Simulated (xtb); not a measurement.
# C2H6FGe (SMILES [CH3][Ge]([CH3])[F]): GFN2-xTB

Aim: the vertical electron affinity of C2H6FGe at GFN2-xTB, from 2 runs. 

The calculation is run with xtb 6.7.1.

4 further runs of the same task are left out: 4 set aside as unsound or not needed.

## Step 1: The structure to begin with

C2H6FGe has 10 atoms, charge 0, and is taken as a doublet. SMILES: `[CH3][Ge]([CH3])[F]`. Geometry: optimised at GFN2-xTB.

Bond lengths: C1–Ge2 2.062 Å, Ge2–C3 2.062 Å, Ge2–F4 1.823 Å, C1–H5 1.084 Å, C1–H6 1.084 Å, C1–H7 1.085 Å, C3–H8 1.084 Å, C3–H9 1.084 Å, C3–H10 1.085 Å. Some angles: C1–Ge2–C3 109.1°, C1–Ge2–F4 97.2°, C3–Ge2–F4 97.2°, Ge2–C1–H5 110.7°, Ge2–C1–H6 109.8°, Ge2–C1–H7 105.9°, Ge2–C3–H8 109.8°, Ge2–C3–H9 110.7°, Ge2–C3–H10 105.9°, H5–C1–H6 110.0°.

## Step 2: Energy and gradient at GFN2-xTB

Input file detailed.inp:

```
$chrg 0
$spin 1
$end
```

Input file struc.xyz:

```xyz
10

C     -0.75125100     1.31575500    -0.74733100
Ge     0.86491300     0.04089400    -0.62347700
C      0.74237100    -1.03726200     1.13004100
F      0.21831000    -1.25448000    -1.73207600
H     -0.81369400     1.76068600    -1.73380100
H     -0.66517400     2.09158900     0.00481800
H     -1.62830300     0.70304400    -0.56493000
H      0.90820300    -0.38115900     1.97697200
H      1.46918700    -1.84163500     1.13665000
H     -0.26146100    -1.44853200     1.15613400
```

Run with:

```console
$ xtb struc.xyz --grad --json --gfn2 --input detailed.inp | tee xtb.out
```

Output:

```text
* xtb version 6.7.1
[...]
          :  # basis functions                  28          :
[...]
          :  # electrons                        25          :
[...]
          :  Hamiltonian                  GFN2-xTB          :
[...]
          :  net charge                          0          :
          :  unpaired electrons                  1          :
[...]
   *** convergence criteria satisfied after 11 iterations ***
[...]
         ::                     SUMMARY                     ::
         :::::::::::::::::::::::::::::::::::::::::::::::::::::
         :: total energy             -14.007869030113 Eh    ::
         :: gradient norm              0.000308361438 Eh/a0 ::
         :: HOMO-LUMO gap              5.649579268126 eV    ::
         ::.................................................::
         :: SCC energy               -14.121930259903 Eh    ::
         :: -> isotropic ES            0.009303742619 Eh    ::
         :: -> anisotropic ES          0.002873564441 Eh    ::
         :: -> anisotropic XC          0.005377610513 Eh    ::
         :: -> dispersion             -0.004534919138 Eh    ::
         :: repulsion energy           0.114061229791 Eh    ::
         :: add. restraining           0.000000000000 Eh    ::
         :: total charge               0.000000000000 e     ::
         :::::::::::::::::::::::::::::::::::::::::::::::::::::
[...]
        13        1.0000           -0.3450462              -9.3892 (HOMO)
        14                         -0.1374280              -3.7396 (LUMO)
[...]
     #   Z          covCN         q      C6AA      α(0)
     1   6 C        3.638    -0.158    23.982     7.044
     2  32 Ge       2.435     0.300   220.834    29.447
     3   6 C        3.638    -0.158    23.982     7.044
     4   9 F        0.709    -0.327    12.646     4.199
     5   1 H        0.925     0.060     2.195     2.317
     6   1 H        0.925     0.046     2.375     2.410
     7   1 H        0.925     0.066     2.134     2.285
     8   1 H        0.925     0.046     2.375     2.410
     9   1 H        0.925     0.060     2.195     2.317
    10   1 H        0.925     0.066     2.134     2.284
[...]
molecular dipole:
                 x           y           z       tot (Debye)
 q only:        0.219       0.761       0.780
   full:        0.129       0.890       1.012       3.441
molecular quadrupole (traceless):
[...]
          | TOTAL ENERGY              -14.007869030113 Eh   |
          | GRADIENT NORM               0.000308361438 Eh/α |
          | HOMO-LUMO GAP               5.649579268126 eV   |
           -------------------------------------------------
[...]
```

Standard error:

```text
normal termination of xtb
```

Wall time 0.055 s (1 thread of AMD EPYC 7R43 (Zen 3), shared host).

## Step 3: The singlet anion: a single-point energy at GFN2-xTB

Input file mol.json:

```json
{"schema_name": "qcschema_molecule", "schema_version": 2, "symbols": ["C", "Ge", "C", "F", "H", "H", "H", "H", "H", "H"], "geometry": [-1.41965864, 2.4864166, -1.41225091, 1.63444869, 0.07727846, -1.17820078, 1.40287787, -1.9601411, 2.135468, 0.41254611, -2.37062363, -3.27314927, -1.53765881, 3.32721433, -3.27640904, -1.25699669, 3.95253038, 0.0091047, -3.07704672, 1.32856061, -1.06756298, 1.71625494, -0.72028612, 3.73593564, 2.77636106, -3.48018577, 2.1479572, -0.49408968, -2.73732876, 2.18477662], "molecular_charge": -1, "molecular_multiplicity": 1}
```

Run with:

```console
$ xtb --scc --cma --gfn 2 -- mol.json | tee run.log
```

Output:

```text
* xtb version 6.7.1
[...]
          :  # basis functions                  28          :
[...]
          :  # electrons                        26          :
[...]
          :  Hamiltonian                  GFN2-xTB          :
[...]
          :  net charge                         -1          :
          :  unpaired electrons                  0          :
[...]
   *** convergence criteria satisfied after 12 iterations ***
[...]
         ::                     SUMMARY                     ::
         :::::::::::::::::::::::::::::::::::::::::::::::::::::
         :: total energy             -14.235206534140 Eh    ::
         :: gradient norm              0.070417356298 Eh/a0 ::
         :: HOMO-LUMO gap              5.803417081761 eV    ::
         ::.................................................::
         :: SCC energy               -14.349267763729 Eh    ::
         :: -> isotropic ES            0.138526672507 Eh    ::
         :: -> anisotropic ES          0.004245001831 Eh    ::
         :: -> anisotropic XC          0.005038357538 Eh    ::
         :: -> dispersion             -0.005823519092 Eh    ::
         :: repulsion energy           0.114061229589 Eh    ::
         :: add. restraining           0.000000000000 Eh    ::
         :: total charge              -1.000000000000 e     ::
         :::::::::::::::::::::::::::::::::::::::::::::::::::::
[...]
        13        2.0000           -0.1091737              -2.9708 (HOMO)
        14                          0.1040979               2.8326 (LUMO)
[...]
     #   Z          covCN         q      C6AA      α(0)
     1   6 C        3.638    -0.170    24.237     7.082
     2  32 Ge       2.435     0.109   226.206    29.803
     3   6 C        3.638    -0.170    24.237     7.082
     4   9 F        0.709    -0.447    14.146     4.441
     5   1 H        0.925    -0.054     4.202     3.206
     6   1 H        0.925    -0.066     4.500     3.317
     7   1 H        0.925    -0.041     3.872     3.077
     8   1 H        0.925    -0.066     4.502     3.318
     9   1 H        0.925    -0.054     4.201     3.205
    10   1 H        0.925    -0.041     3.870     3.076
[...]
molecular dipole:
                 x           y           z       tot (Debye)
 q only:       -1.716       0.000      -0.857
   full:       -2.831       0.000      -0.126       7.203
molecular quadrupole (traceless):
[...]
          | TOTAL ENERGY              -14.235206534140 Eh   |
          | GRADIENT NORM               0.070417356298 Eh/α |
          | HOMO-LUMO GAP               5.803417081761 eV   |
           -------------------------------------------------
[...]
```

Standard error:

```text
normal termination of xtb
```

It took 0.056 s on 1 thread of AMD EPYC 7R43 (Zen 3), shared host.

## Step 4: Outcome

Level: GFN2-xTB.

```
                                         quantity          value
                    doublet C2H6FGe: total energy   -14.00787 Eh
                   doublet C2H6FGe: dipole moment         3.44 D
     doublet C2H6FGe: HOMO energy (partly filled)       -9.39 eV
                     doublet C2H6FGe: LUMO energy       -3.74 eV
               doublet C2H6FGe: dispersion energy  -11.91 kJ/mol
        doublet C2H6FGe: largest force on an atom     0.009 eV/Å
  doublet C2H6FGe: mean polarisability (D4 model)     61.8 bohr³
                      singlet anion: total energy   -14.23521 Eh
                       singlet anion: HOMO energy       -2.97 eV
                       singlet anion: LUMO energy        2.83 eV
                     singlet anion: HOMO–LUMO gap        5.80 eV
                 singlet anion: dispersion energy  -15.29 kJ/mol
    singlet anion: mean polarisability (D4 model)     67.6 bohr³
vertical electron affinity (to the singlet anion)       6.186 eV
```

What this shows: At fixed nuclei the extra electron is bound by 6.19 eV (143 kcal/mol). A minimal valence basis can't be trusted even for the sign of an electron affinity. No empirical shift is applied, and without it xTB methods put this difference several eV too high. Mulliken charges (doublet C2H6FGe) run from -0.33 on F4 to +0.30 on Ge2. Mulliken charges (singlet anion) run from -0.45 on F4 to +0.11 on Ge2.
